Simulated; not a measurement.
What does this script print? It uses the program's Python interface.

The script, `ch3fo2_bde.py`:
```python
import dft as az
from ase import Atoms


def energy_of(molecule, charge=0, unpaired=0):
    calc = molecule.calculation().basis(gaussian="cc-pVDZ").functional("r2scan0").accuracy("medium")
    if charge:
        calc = calc.charge(charge)
    if unpaired:
        calc = calc.spin("collinear", total=unpaired)
    return calc.run().report["free_energy_ev"]

def without(molecule, index):
    rest = az.Crystal.molecule()
    for i, site in enumerate(molecule.cartesian_sites):
        if i != index:
            rest = rest.atom(site.symbol, site.position_ang)
    return rest

atoms = Atoms(["O", "C", "O", "F", "H", "H", "H"], positions=[
    (-0.6487, 0.1295, -1.0362),
    (-0.2324, -0.0493, 0.2511),
    (1.1129, 0.2014, 0.2757),
    (-0.2998, -1.3525, 0.5089),
    (-0.6318, 1.1279, -1.1786),
    (-0.7739, 0.5622, 0.9902),
    (1.5349, -0.6873, 0.1431),
])
system = az.Crystal.molecule_from_ase(atoms)

whole = energy_of(system, 0)
hydrogen = energy_of(az.Crystal.molecule().atom("H", (0, 0, 0)), 0, 1)
print(f"E(molecule) = {whole:.5f} eV, E(H) = {hydrogen:.5f} eV")
for index in [6, 5]:
    radical = energy_of(without(system, index), 0, 1)
    print(f"H{index}: homolysis {96.485332 * (radical + hydrogen - whole):.1f} kJ/mol")
    anion = energy_of(without(system, index), -1)
    print(f"H{index}: loss of a proton {96.485332 * (anion - whole):.1f} kJ/mol")
```

Output of `python ch3fo2_bde.py`:
```text
E(molecule) = -7892.12517 eV, E(H) = -13.58463 eV
H6: homolysis 452.1 kJ/mol
H6: loss of a proton 1651.9 kJ/mol
H5: homolysis 439.8 kJ/mol
H5: loss of a proton 1806.5 kJ/mol
```

Notes:
- These settings explore the input space; basis and method may be short of convergence.
- The geometry is a force-field or estimated start, not a minimum of this method, and the basis set is short of its limit. All parts are taken at fixed geometry, without zero-point energy.
- Anions want diffuse functions, which this basis lacks.
- Finished in 20 s on 1 thread of Arm Neoverse V2, on a shared host, peak memory 0.25 GiB.
